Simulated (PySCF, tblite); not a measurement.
**GaGeH5O: infrared bands, NMR shifts, spin-spin couplings, electronic excitations, core binding energies and K edges in gas and solvents**

Aim: compute the infrared bands, NMR shifts, spin-spin couplings, electronic excitations, core binding energies and K edges of GaGeH5O (`[GaH2][O][GeH3]`), and see what a dielectric continuum does where one was used.

Computed with tblite 0.8.0 and PySCF 2.14.0, with density-fitted response routines of our own, on a single molecule, in the gas phase or a continuum. Atoms are numbered from 0 throughout.

### Step 1. The molecule as given

8 atoms, charge 0, multiplicity 1; geometry from: force field or distance geometry start.

Bonds of the start (Å): Ga0–O1 2.08, O1–Ge2 1.77, Ga0–H3 1.54, Ga0–H4 1.67, Ge2–H5 1.57, Ge2–H6 1.56, Ge2–H7 1.54.

### Step 2. Geometry optimisation with GFN2-xTB

What the job is given:

```
{"job": {"kind": "relax", "xc": "GFN2-xTB", "basis": "xTB"}, "charge": 0, "multiplicity": 1}
Ga     1.700900     0.014200    -0.463500
O     -0.020500    -1.140700    -0.369000
Ge    -1.328200     0.001500    -0.022300
H      1.957300     1.206100     0.484800
H      2.941400    -1.023600    -0.031900
H     -2.407600     0.012000    -1.161200
H     -1.986800    -0.503500     1.294200
H     -0.847400     1.443500     0.244300
```

Command:

```
> OMP_NUM_THREADS=1 python probes_run.py task.json out
```

One launch serves the whole session: the jobs run in the order shown.

Output:

```text
step      E/eV     max force
  0    -264.50507    2.624
  1    -264.71414    2.252
  2    -265.23202    1.526
  3    -265.29711    1.177
  4    -265.43437    0.714
  5    -265.48660    0.902
  6    -265.55095    0.661
  7    -265.56754    0.415
  8    -265.57554    0.303
  9    -265.58511    0.364
 10    -265.59215    0.289
 11    -265.59715    0.236
 12    -265.60174    0.190
 13    -265.60715    0.294
 14    -265.61344    0.390
 15    -265.61938    0.308
 16    -265.62288    0.206
 17    -265.62573    0.290
 18    -265.63041    0.325
 19    -265.63671    0.298
 20    -265.64432    0.278
 21    -265.65289    0.267
 22    -265.66292    0.343
 23    -265.67456    0.449
 24    -265.68826    0.442
 25    -265.70123    0.290
 26    -265.71051    0.338
 27    -265.71516    0.471
 28    -265.73010    0.536
 29    -265.74804    0.409
 30    -265.76216    0.172
 31    -265.76631    0.156
 32    -265.76852    0.181
 33    -265.76982    0.131
 34    -265.77211    0.088
 35    -265.77337    0.083
 36    -265.77447    0.087
 37    -265.77499    0.072
 38    -265.77539    0.051
 39    -265.77582    0.053
 40    -265.77652    0.075
 41    -265.77756    0.087
 42    -265.77861    0.073
 43    -265.77912    0.035
 44    -265.77926    0.036
 45    -265.77934    0.040
 46    -265.77948    0.044
 47    -265.77971    0.040
 48    -265.77998    0.034
 49    -265.78017    0.028
 50    -265.78025    0.025
 51    -265.78029    0.025
 52    -265.78036    0.027
 53    -265.78049    0.028
 54    -265.78071    0.041
 55    -265.78098    0.051
 56    -265.78121    0.043
 57    -265.78134    0.028
 58    -265.78139    0.013
 59    -265.78141    0.013
 60    -265.78143    0.011
 61    -265.78145    0.015
 62    -265.78148    0.014
 63    -265.78150    0.009
```

The steps of the relaxation: (not every step is listed)

```
step  energy from step 0 (eV)  largest force (eV/Å)
   0                   0.0000                2.6244
   1                  -0.2091                2.2515
   2                  -0.7269                1.5257
   3                  -0.7920                1.1770
   4                  -0.9293                0.7136
   5                  -0.9815                0.9016
   6                  -1.0459                0.6610
   7                  -1.0625                0.4150
   8                  -1.0705                0.3030
  13                  -1.1021                0.2943
  18                  -1.1253                0.3254
  23                  -1.1695                0.4487
  28                  -1.2250                0.5358
  33                  -1.2647                0.1311
  38                  -1.2703                0.0511
  43                  -1.2740                0.0347
  48                  -1.2749                0.0343
  53                  -1.2754                0.0282
  58                  -1.2763                0.0132
  59                  -1.2763                0.0127
  60                  -1.2764                0.0111
  61                  -1.2764                0.0150
  62                  -1.2764                0.0137
  63                  -1.2764                0.0094
```

Distances of close pairs at the start and the end, largest changes first:

```
  bond  before (Å)  after (Å)  change (Å)
Ga0–O1       2.075      1.726      -0.349
Ga0–H4       1.674      1.548      -0.126
Ge2–H5       1.569      1.502      -0.067
Ge2–H6       1.556      1.502      -0.055
Ge2–H7       1.543      1.501      -0.042
O1–Ge2       1.771      1.754      -0.016
Ga0–H3       1.545      1.547      +0.003
```

The final coordinates are the input of the step that follows.

### Step 3. Vibrational analysis with GFN2-xTB

What the job is given:

```
{"job": {"kind": "ir", "xc": "GFN2-xTB", "basis": "xTB"}, "charge": 0, "multiplicity": 1}
Ga     1.937137    -0.121611    -0.059273
O      0.216511     0.003319    -0.008496
Ge    -1.534641     0.099393     0.040838
H      2.742680     1.147371     0.308847
H      2.541376    -1.487577    -0.465826
H     -2.031921    -0.392325    -1.288114
H     -1.982418    -0.780567     1.172099
H     -1.879666     1.541409     0.275360
```

Output:

```text
mode    cm-1     km/mol
  1      22.3      0.02
  2      76.2     11.09
  3     104.2      7.24
  4     253.3      2.21
  5     401.2    176.29
  6     412.7     66.71
  7     582.8     73.25
  8     584.7     92.07
  9     659.5    981.02
 10     708.7     40.47
 11     796.5    186.20
 12     797.1    179.33
 13     799.9     12.36
 14    1692.0    753.33
 15    1697.4     83.33
 16    1916.6     72.31
 17    2006.0    500.14
 18    2008.4    513.28
```

Which atoms move in the most intense modes:

```
cm⁻¹  km/mol                      atoms
 401   176.3           H4 47 %, H3 46 %
 585    92.1           H6 46 %, H5 38 %
 660   981.0  O1 31 %, H4 21 %, H3 21 %
 796   186.2  H7 58 %, H6 25 %, H5 15 %
 797   179.3           H5 50 %, H6 43 %
1692   753.3           H4 71 %, H3 27 %
2006   500.1           H5 56 %, H6 40 %
2008   513.3           H7 65 %, H6 25 %
```

### Step 4. Geometry optimisation at PBE0-D3(BJ)/def2-SVP

What the job is given:

```
{"job": {"xc": "PBE0", "basis": "def2-SVP", "d3": "d3bj", "grid": 1, "shake": 0.01, "kind": "geom"}, "charge": 0, "multiplicity": 1}
Ga     1.957550    -0.147170    -0.055090
O      0.210830    -0.001210    -0.010650
Ge    -1.554840     0.097070     0.032190
H      2.775910     1.149630     0.305320
H      2.538560    -1.494260    -0.476380
H     -2.035830    -0.387510    -1.290500
H     -1.972840    -0.782570     1.172340
H     -1.864210     1.546860     0.270310
```

Output:

```text
step   0  E = -4078.93254792  max force = 0.027005
step   1  E = -4078.93539651  max force = 0.010934
step   2  E = -4078.93613007  max force = 0.001600
step   3  E = -4078.93614557  max force = 0.000260
step   4  E = -4078.93614890  max force = 0.000180
optimisation converged
```

Run time: 37 s. Hardware: 1 thread of Arm Neoverse N1, shared host; peak memory 0.42 GiB.

Step by step:

```
step  energy from step 0 (eV)  largest force component (eV/Å)
   0                   0.0000                          1.3887
   1                  -0.0775                          0.5622
   2                  -0.0975                          0.0823
   3                  -0.0979                          0.0134
   4                  -0.0980                          0.0093
```

Close pairs (by a distance rule), those that changed most:

```
  bond  before (Å)  after (Å)  change (Å)
Ge2–H5       1.489      1.542      +0.054
Ge2–H6       1.499      1.542      +0.043
Ge2–H7       1.501      1.543      +0.041
Ga0–H4       1.526      1.564      +0.038
O1–Ge2       1.769      1.754      -0.015
Ga0–O1       1.753      1.767      +0.013
Ga0–H3       1.575      1.564      -0.011
```

The end geometry stands in the next job.

```
                         at the end point                 value
  point group (found at 0.08 Å tolerance)                    C1
rotational constants (GHz, main isotopes)  48.240, 1.070, 1.061
                        dipole moment (D)                  0.18
```

### Step 5. Nuclear shieldings: PBE0/pcSseg-1

What the job is given:

```
{"job": {"kind": "nmr", "xc": "PBE0", "basis": "pcSseg-1"}, "charge": 0, "multiplicity": 1}
Ga     1.930440    -0.134016    -0.159287
O      0.174176     0.056901    -0.176677
Ge    -1.575271     0.177202    -0.151391
H      2.736883     1.089345     0.388190
H      2.474270    -1.498567    -0.696755
H     -2.124344    -0.309269    -1.507896
H     -2.111615    -0.707612     0.992099
H     -1.971129     1.649513     0.083501
```

Level: GIAO PBE0/pcSseg-1 NMR shielding, non-relativistic, gas phase.

Output:

```text
coarse grid: 32376 points
cycle   1  E = -4078.8400120233  dE = -1.120e+00  |g| = 1.524e+00  |ddm| = 2.798e+00
cycle   2  E = -4077.9439673219  dE =  8.960e-01  |g| = 2.537e+00  |ddm| = 2.274e+00
cycle   3  E = -4079.0004545823  dE = -1.056e+00  |g| = 6.294e-01  |ddm| = 1.997e+00
cycle   4  E = -4079.0707750264  dE = -7.032e-02  |g| = 1.026e-01  |ddm| = 4.149e-01
cycle   5  E = -4079.0716682705  dE = -8.932e-04  |g| = 2.904e-02  |ddm| = 7.509e-02
cycle   6  E = -4079.0717613356  dE = -9.307e-05  |g| = 1.192e-02  |ddm| = 2.327e-02
cycle   7  E = -4079.0717732991  dE = -1.196e-05  |g| = 1.212e-03  |ddm| = 5.021e-03
cycle   8  E = -4079.0717736694  dE = -3.704e-07  |g| = 3.050e-04  |ddm| = 1.605e-03
final grid: 64400 points
cycle   9  E = -4079.0717789347  dE = -3.930e-09  |g| = 3.996e-04  |ddm| = 6.257e-04
cycle  10  E = -4079.0717789082  dE =  2.649e-08  |g| = 5.810e-04  |ddm| = 6.446e-04
cycle  11  E = -4079.0717789551  dE = -4.687e-08  |g| = 1.055e-04  |ddm| = 3.873e-04
cycle  12  E = -4079.0717789569  dE = -1.770e-09  |g| = 1.115e-05  |ddm| = 6.486e-05
cycle  13  E = -4079.0717789569  dE = -2.274e-11  |g| = 1.594e-06  |ddm| = 9.966e-06
converged SCF energy = -4079.0717789569

GIAO shielding tensors (ppm)
atom      isotropic    diamagn.    paramagn.     s11        s22        s33       span
  0 Ga    1362.065    2639.126   -1277.061   1216.340   1269.587   1600.267    383.926
  1 O      252.580     408.850    -156.270    145.192    185.054    427.495    282.304
  2 Ge    1409.031    2754.590   -1345.560   1279.901   1297.573   1649.618    369.717
  3 H       25.797      27.622      -1.825     20.042     20.386     36.962     16.919
  4 H       25.785      27.620      -1.836     20.014     20.401     36.939     16.925
  5 H       25.825      27.440      -1.615     19.433     21.945     36.098     16.665
  6 H       25.868      27.644      -1.777     19.431     22.005     36.167     16.736
  7 H       25.786      27.477      -1.691     19.423     21.904     36.031     16.607
```

It took 19 s on 1 thread of Arm Neoverse N1, shared host; peak memory 0.65 GiB.

The references, computed at this level on geometries of the same kind, shield at (ppm): 1H TMS 31.27, 17O H2O 334.6, 73Ge GeMe4 1330, 71Ga GaH4- 1710. Their shielding less the atom's gives the shift. The references are single molecules in the gas phase, so shifts against H2O, NH3, PH3, H3PO4 or CFCl3 are not on the usual liquid scales and can be off by tens of ppm. Shifts against hydride references such as AlH4− lie on their own scale. Atoms listed in one row are averaged.

```
     atoms                          environment  σ (ppm)  δ (ppm)
    H3, H4         hydrogen on a Ga bonded to O    25.79     5.48
H5, H6, H7  hydrogen on a germanium bonded to O    25.83     5.44
       Ga0                  Ga bonded to O, 2 H     1362      348
        O1              oxygen bonded to Ga, Ge    252.6     82.0
       Ge2           germanium bonded to O, 3 H     1409      -79
```

Charges from the same density, by scheme (e):

```
atoms  Mulliken    IAO  Hirshfeld  ESP fit
  Ga0      0.73   0.70       0.49     0.81
   O1     -0.95  -0.82      -0.40    -0.50
  Ge2      0.58   0.74       0.38     0.36
```

Mayer bond orders: Ga0–O1 0.83, O1–Ge2 0.79.

### Step 6. J couplings: B3LYP/pcSseg-1+pcJ-1

The job, as its differences from that of step 5:

```diff
@@ -1,2 +1,2 @@
-{"job": {"kind": "nmr", "xc": "PBE0", "basis": "pcSseg-1"}, "charge": 0, "multiplicity": 1}
+{"job": {"kind": "j", "xc": "B3LYP", "basis": "pcJ-1"}, "charge": 0, "multiplicity": 1}
 Ga     1.930440    -0.134016    -0.159287
```

Level: B3LYP/pcJ-1 Ga:pcSseg-1 Ge:pcSseg-1 indirect spin-spin coupling, non-relativistic, gas phase.

Output:

```text
coarse grid: 32376 points
cycle   1  E = -4079.5314951261  dE = -1.071e+00  |g| = 1.653e+00  |ddm| = 2.682e+00
cycle   2  E = -4078.1282624539  dE =  1.403e+00  |g| = 3.001e+00  |ddm| = 2.728e+00
cycle   3  E = -4079.6838614023  dE = -1.556e+00  |g| = 8.156e-01  |ddm| = 2.502e+00
cycle   4  E = -4079.8004240802  dE = -1.166e-01  |g| = 1.204e-01  |ddm| = 5.130e-01
cycle   5  E = -4079.8019149832  dE = -1.491e-03  |g| = 4.318e-02  |ddm| = 1.137e-01
cycle   6  E = -4079.8021513289  dE = -2.363e-04  |g| = 1.800e-02  |ddm| = 3.738e-02
cycle   7  E = -4079.8021809530  dE = -2.962e-05  |g| = 2.112e-03  |ddm| = 7.798e-03
cycle   8  E = -4079.8021819500  dE = -9.970e-07  |g| = 4.964e-04  |ddm| = 2.458e-03
final grid: 64400 points
cycle   9  E = -4079.8021799079  dE =  4.171e-08  |g| = 7.945e-04  |ddm| = 1.082e-03
cycle  10  E = -4079.8021796380  dE =  2.699e-07  |g| = 1.489e-03  |ddm| = 1.523e-03
cycle  11  E = -4079.8021800066  dE = -3.686e-07  |g| = 2.155e-04  |ddm| = 9.842e-04
cycle  12  E = -4079.8021800128  dE = -6.239e-09  |g| = 1.957e-05  |ddm| = 1.271e-04
cycle  13  E = -4079.8021800129  dE = -7.549e-11  |g| = 1.559e-06  |ddm| = 1.790e-05
converged SCF energy = -4079.8021800129

Indirect spin-spin couplings (Hz)
  i      j    bonds     total        FC       PSO       DSO        SD
  1 O    3 H    2    -19.402   -20.101     0.337     0.369    -0.007
  1 O    4 H    2    -18.252   -18.962     0.342     0.375    -0.007
  1 O    5 H    2     -9.451    -9.671    -0.132     0.284     0.067
  1 O    6 H    2     -8.689    -8.902    -0.143     0.281     0.075
  1 O    7 H    2    -10.116   -10.340    -0.125     0.288     0.061
  3 H    4 H    2    100.187   105.223     1.550    -6.621     0.036
  3 H    6 H    4     -0.559     0.477     0.587    -1.623     0.000
  3 H    7 H    4     -1.158    -0.893     0.230    -0.497     0.002
  4 H    5 H    4     -1.121    -0.716     0.293    -0.699     0.001
  4 H    6 H    4     -1.012    -0.368     0.403    -1.048     0.000
  4 H    7 H    4      0.547     2.032     0.796    -2.281     0.001
  5 H    6 H    2     24.334    27.483     1.174    -4.380     0.056
  5 H    7 H    2     27.287    30.406     1.167    -4.344     0.058
  6 H    7 H    2     25.967    29.099     1.170    -4.359     0.057
```

Run time: 48 s. Hardware: 1 thread of Arm Neoverse N1, shared host; peak memory 0.8 GiB.

A choice of the couplings up to four bonds, sorted by the number of bonds, with means over like pairs; isotopes 1H, 17O:

```
 pair  bonds  J (Hz)  Fermi contact (Hz)
H3–H4      2   100.2               105.2
H5–H6      2    25.9                29.0
O1–H3      2   -18.8               -19.5
O1–H5      2    -9.4                -9.6
```

The response was solved for the nuclei of H, O alone, so couplings that need other nuclei can be missing.

Quadrupole couplings from the field gradients of the same density:

```
atom  isotope  eQq/h (MHz)     η
 Ga0     69Ga        136.1  0.46
 Ge2     73Ge        -65.5  0.01
  O1      17O       -8.158  0.46
```

Shifts (PBE0/pcSseg-1, unscaled) and these couplings together give the proton spectrum at 500 MHz below. Couplings to quadrupolar nuclei are left out.

1H NMR δ 5.48 (br, 2H), 5.44 (s, 3H).

### Step 7. Ultraviolet spectrum: CAM-B3LYP/def2-SVPD

The job, as its differences from that of step 6:

```diff
@@ -1,2 +1,2 @@
-{"job": {"kind": "j", "xc": "B3LYP", "basis": "pcJ-1"}, "charge": 0, "multiplicity": 1}
+{"job": {"kind": "uv", "xc": "CAM-B3LYP", "basis": "def2-SVPD", "ip": true, "dynamic": false}, "charge": 0, "multiplicity": 1}
 Ga     1.930440    -0.134016    -0.159287
```

Method: TDDFT CAM-B3LYP/def2-SVPD, vertical, gas phase, core orbitals frozen in the response.

Output:

```text
coarse grid: 32376 points
cycle   1  E = -4079.5855812173  dE = -1.082e+00  |g| = 1.021e+00  |ddm| = 4.064e+00
cycle   2  E = -4079.2195049427  dE =  3.661e-01  |g| = 1.716e+00  |ddm| = 2.971e+00
cycle   3  E = -4079.7494925910  dE = -5.300e-01  |g| = 1.959e-01  |ddm| = 1.670e+00
cycle   4  E = -4079.7552696461  dE = -5.777e-03  |g| = 5.752e-02  |ddm| = 2.734e-01
cycle   5  E = -4079.7556534338  dE = -3.838e-04  |g| = 8.614e-03  |ddm| = 8.615e-02
cycle   6  E = -4079.7556653074  dE = -1.187e-05  |g| = 3.563e-03  |ddm| = 2.176e-02
cycle   7  E = -4079.7556669851  dE = -1.678e-06  |g| = 4.886e-04  |ddm| = 6.047e-03
final grid: 64400 points
cycle   8  E = -4079.7556560376  dE = -6.687e-08  |g| = 4.102e-04  |ddm| = 1.707e-03
cycle   9  E = -4079.7556560114  dE =  2.618e-08  |g| = 5.982e-04  |ddm| = 8.521e-04
cycle  10  E = -4079.7556560739  dE = -6.251e-08  |g| = 6.359e-05  |ddm| = 4.527e-04
cycle  11  E = -4079.7556560746  dE = -6.912e-10  |g| = 2.408e-05  |ddm| = 9.740e-05
converged SCF energy = -4079.7556560746

Static polarisability (au): isotropic 64.726, principal 54.087 63.640 76.450

Singlet excitations
state   eV       nm        f      main configurations
  1   5.1846    239.1   0.00009   H->L 0.94
  2   6.4628    191.8   0.01259   H->L+1 0.82, H->L+2 0.09
  3   6.5838    188.3   0.12550   H-1->L 0.92
  4   6.7917    182.6   0.00019   H-2->L 0.81, H-5->L 0.15
  5   6.9634    178.1   0.00817   H-1->L+1 0.84, H-1->L+2 0.10
  6   7.2918    170.0   0.14276   H->L+2 0.83, H->L+1 0.09
  7   7.7621    159.7   0.01372   H->L+3 0.57, H-2->L+2 0.15, H-2->L+1 0.11
  8   7.8021    158.9   0.02133   H-1->L+2 0.70, H-1->L+3 0.13, H-1->L+1 0.09
  9   7.9744    155.5   0.08663   H-3->L 0.89
 10   7.9779    155.4   0.04232   H->L+4 0.56, H-2->L+1 0.22

Triplet excitations (Tamm-Dancoff, eV): 4.8793 5.8041 5.9466 6.4587
Vertical ionisation energy (delta-SCF) = 9.9150 eV
Vertical electron affinity (delta-SCF) = -0.4588 eV
```

Wall time 88 s (1 thread of Arm Neoverse N1, shared host); peak memory 0.69 GiB.

Frontier orbitals and where they lie:

```
orbital      eV                        atoms
 HOMO−3  -11.77   O1 32 %, Ga0 28 %, H3 12 %
 HOMO−2  -10.54  Ga0 24 %, Ge2 16 %, H3 15 %
 HOMO−1   -9.77   O1 50 %, Ge2 20 %, H6 15 %
   HOMO   -9.12   O1 43 %, Ga0 16 %, H4 10 %
   LUMO   -0.32   Ga0 63 %, O1 15 %, H4 10 %
 LUMO+1    0.67  Ga0 41 %, Ge2 24 %, O1 11 %
 LUMO+2    0.81   Ga0 39 %, Ge2 23 %, H4 7 %
```

With each of the 10 states as a Gaussian band of 0.4 eV half-width at 1/e, the curve within the window shown has maxima at 187 nm (ε 6,000), 169 nm (ε 6,800), 158 nm (ε 6,900) L/(mol cm). Beyond the last state computed it falls off for lack of states. The curve at chosen wavelengths:

| nm | ε (L/mol/cm) |
| --- | --- |
| 150 | 3277 |
| 155 | 6447 |
| 160 | 6790 |
| 164 | 6534 |
| 169 | 6809 |
| 174 | 6189 |
| 179 | 5443 |
| 184 | 5773 |
| 188 | 5972 |
| 193 | 5019 |
| 198 | 3163 |
| 203 | 1525 |
| 208 | 583 |
| 212 | 234 |
| 217 | 64 |
| 222 | 16 |
| 227 | 5 |
| 232 | 4 |
| 236 | 4 |
| 241 | 4 |
| 246 | 3 |
| 251 | 3 |
| 256 | 2 |
| 260 | 1 |
| 265 | 1 |
| 270 | 0 |

Further results of this job:

```
           property  computed
  dipole moment (D)      0.28
polarisability (Å³)      9.59
 HOMO–LUMO gap (eV)      8.80
      −ε(HOMO) (eV)      9.12
```

### Step 8. NMR shieldings: WP04/pcSseg-2

The job, as its differences from that of step 7:

```diff
@@ -1,2 +1,2 @@
-{"job": {"kind": "uv", "xc": "CAM-B3LYP", "basis": "def2-SVPD", "ip": true, "dynamic": false}, "charge": 0, "multiplicity": 1}
+{"job": {"kind": "nmr", "xc": "WP04", "basis": "pcSseg-2", "pop": false}, "charge": 0, "multiplicity": 1}
 Ga     1.930440    -0.134016    -0.159287
```

Level: GIAO WP04/pcSseg-2 NMR shielding, non-relativistic, gas phase.

Output:

```text
coarse grid: 32376 points
cycle   1  E = -4103.4231939496  dE = -1.022e+00  |g| = 1.360e+00  |ddm| = 1.975e+00
cycle   2  E = -4100.6872996860  dE =  2.736e+00  |g| = 3.336e+00  |ddm| = 2.852e+00
cycle   3  E = -4103.6655599175  dE = -2.978e+00  |g| = 3.957e-01  |ddm| = 2.722e+00
cycle   4  E = -4103.7019025742  dE = -3.634e-02  |g| = 2.184e-01  |ddm| = 3.627e-01
cycle   5  E = -4103.7061606186  dE = -4.258e-03  |g| = 6.613e-02  |ddm| = 9.496e-02
cycle   6  E = -4103.7064086066  dE = -2.480e-04  |g| = 1.252e-02  |ddm| = 2.363e-02
cycle   7  E = -4103.7064363406  dE = -2.773e-05  |g| = 5.662e-03  |ddm| = 1.017e-02
cycle   8  E = -4103.7064385454  dE = -2.205e-06  |g| = 1.262e-03  |ddm| = 2.082e-03
final grid: 64400 points
cycle   9  E = -4103.7064481187  dE =  3.471e-07  |g| = 2.170e-03  |ddm| = 1.633e-03
cycle  10  E = -4103.7064463817  dE =  1.737e-06  |g| = 4.059e-03  |ddm| = 2.400e-03
cycle  11  E = -4103.7064486499  dE = -2.268e-06  |g| = 5.707e-04  |ddm| = 1.674e-03
cycle  12  E = -4103.7064486922  dE = -4.233e-08  |g| = 4.917e-05  |ddm| = 2.068e-04
cycle  13  E = -4103.7064486927  dE = -4.911e-10  |g| = 9.511e-06  |ddm| = 3.857e-05
converged SCF energy = -4103.7064486927

GIAO shielding tensors (ppm)
atom      isotropic    diamagn.    paramagn.     s11        s22        s33       span
  0 Ga    1412.244    2645.167   -1232.923   1295.394   1306.574   1634.765    339.371
  1 O      243.663     391.835    -148.172    165.616    186.700    378.674    213.058
  2 Ge    1390.213    2760.712   -1370.498   1282.620   1302.912   1585.107    302.487
  3 H       26.721      28.411      -1.691     20.991     21.518     37.652     16.661
  4 H       26.709      28.400      -1.691     20.965     21.525     37.636     16.671
  5 H       26.830      28.796      -1.966     20.669     22.924     36.898     16.229
  6 H       26.865      29.026      -2.161     20.703     22.951     36.940     16.237
  7 H       26.800      28.861      -2.062     20.623     22.919     36.857     16.235
```

It took 42 s on 1 thread of Arm Neoverse N1, shared host; peak memory 0.96 GiB.

Key values: δ Ga0 254, O1 70.4, Ge2 -109, H3 4.90, H5 4.78 ppm (means over like atoms).

(Continued in part 2 of 2.)
